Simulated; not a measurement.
**Ge6Mo2W: what a guessed cell relaxes into**

The task: take a trial cell of Ge6Mo2W to zero force and stress.

Method: DFT PBE, scalar-relativistic, plane waves, PAW.

**1. The structure to begin with**

Symmetry: I4/mmm, No. 139, tetragonal system. The conventional cell has a = 3.575 Å, b = 3.575 Å, c = 26.445 Å, α = 90.00°, β = 90.00°, γ = 90.00°. Around Ge (site symmetry 4mm) lie 5 Ge at 2.85 to 2.97 Å and 4 W at 2.90 Å and 1 Mo at 2.98 Å. Ge (site symmetry 4mm) has 5 Ge at 2.85 to 2.97 Å and 5 Mo at 2.90 to 2.98 Å as nearest neighbours. Around Ge (site symmetry 4mm) lie 5 Ge at 2.85 to 2.97 Å and 4 Mo at 2.90 Å and 1 W at 2.98 Å. Around Mo (site symmetry 4mm) lie 10 Ge at 2.90 to 2.98 Å. Around W (site symmetry 4/mmm) lie 10 Ge at 2.90 to 2.98 Å.

Structure file:

```xyz
9
Lattice="-1.7876 1.7876 13.2227 1.7876 -1.7876 13.2227 1.7876 1.7876 -13.2227" Properties=species:S:1:pos:R:3 pbc="T T T"
Ge    0.0000    0.0000    1.4252
Ge    0.0000    0.0000   19.0555
Ge    0.0000    0.0000   10.2403
Ge    0.0000    0.0000   25.0203
Ge    0.0000    0.0000   16.2051
Ge    0.0000    0.0000    7.3900
Mo    0.0000    0.0000   22.0379
Mo    0.0000    0.0000    4.4076
W     0.0000    0.0000   13.2227
```

The start is an ordering of an alloy on its end members' structure types: elements ordered on the sites of the Ge2Mo type, Mo/W on Mo (I4/mmm, No. 139).

**2. A first look at the guess**

Input file input.yaml:

```yaml
crystal:
  lattice:
    - [-1.7876055, 1.7876055, 13.22274129]
    - [1.7876055, -1.7876055, 13.22274129]
    - [1.7876055, 1.7876055, -13.22274129]
  atoms:
    - { symbol: Ge, position: [0.05389142, 0.05389142, 0.0] }
    - { symbol: Ge, position: [0.72055809, 0.72055809, 0.0] }
    - { symbol: Ge, position: [0.38722475, 0.38722475, 0.0] }
    - { symbol: Ge, position: [0.94610858, 0.94610858, 0.0] }
    - { symbol: Ge, position: [0.61277525, 0.61277525, 0.0] }
    - { symbol: Ge, position: [0.27944191, 0.27944191, 0.0] }
    - { symbol: Mo, position: [0.83333333, 0.83333333, 0.0] }
    - { symbol: Mo, position: [0.16666667, 0.16666667, 0.0] }
    - { symbol: W, position: [0.5, 0.5, 0.0] }
basis:
  ecutwfc: 420
kpoints:
  mp_grid: { grid: [6, 6, 6] }
hamiltonian:
  xc: pbe
scf:
  occupations: { method: gaussian, width: 0.1 }
  lower_state_search: "off"
output:
  forces: true
  stress: true
  eigenvalues: true
```

Command:

```
$ dft run input.yaml --threads 4 --pin off --max-ram 8192MiB --backend cpu --events-out ev --progress --plain --runs-dir out
```

Log (excerpt; [...] marks lines left out):

```text
Warning: RAYON_NUM_THREADS=4 ignored (pool sized by the plan → 4); use --threads N
[...]
Pseudopotentials: kind: paw
Pseudopotential: Ge, paw, valence charge 14, recommended cutoff 420 eV (normal), Ge.paw
Pseudopotential: Mo, paw, valence charge 14, recommended cutoff 420 eV (normal), Mo.paw
Pseudopotential: W, paw, valence charge 14, recommended cutoff 420 eV (normal), W.paw
Functional definition: PBE
[...]
Crystal: 9 atoms, lattice volume = 169.015 Å³
Basis set: ecut = 420 eV, 3277 PW (Γ), FFT grids on a1+a3, a2+a3, a3, exchange–correlation on 48×48×180 points (8 copies of the dense FFT grid, shifted against one another)
Bands: 76, of which v1, the nominal top of the filled ones, is band 63 counted from 1 (62 counted from 0)
[...]
Entropy (-TS):   -0.024725 eV (-2.747 meV/atom)
Fermi energy:    13.066933 eV
[...]
--- Forces (eV/Å), atoms counted from 1 ---
  atom   1  Ge    -0.00000000     0.00000000    -0.40068003
  atom   2  Ge     0.00000000     0.00000000    -0.38706937
  atom   3  Ge     0.00000000     0.00000000    -0.41404468
  atom   4  Ge    -0.00000000     0.00000000     0.40068003
  atom   5  Ge    -0.00000000     0.00000000     0.41404468
  atom   6  Ge     0.00000000    -0.00000000     0.38706937
  atom   7  Mo    -0.00000000     0.00000000     0.07248260
  atom   8  Mo     0.00000000     0.00000000    -0.07248260
[...]
--- Stress (GPa, compression-positive) ---
      -20.706198       0.000000       0.000000
        0.000000     -20.706198       0.000000
        0.000000       0.000000     -20.335224
  P = ⅓ Tr σ = -20.5825 GPa (-205.825 kbar)
--- Band table (eV; the first three rows and the last of 30) ---
[...]
```

Run time: 9.7 s. Hardware: 4 threads of Intel Xeon at 2.70GHz, shared host; peak memory 0.79 GiB.

From the probe: pressure -20.6 GPa, largest force 0.41 eV/Å, gap on this mesh none (metal). A cheap, loose relaxation comes first.

(Part 1 of 4 ends here.)
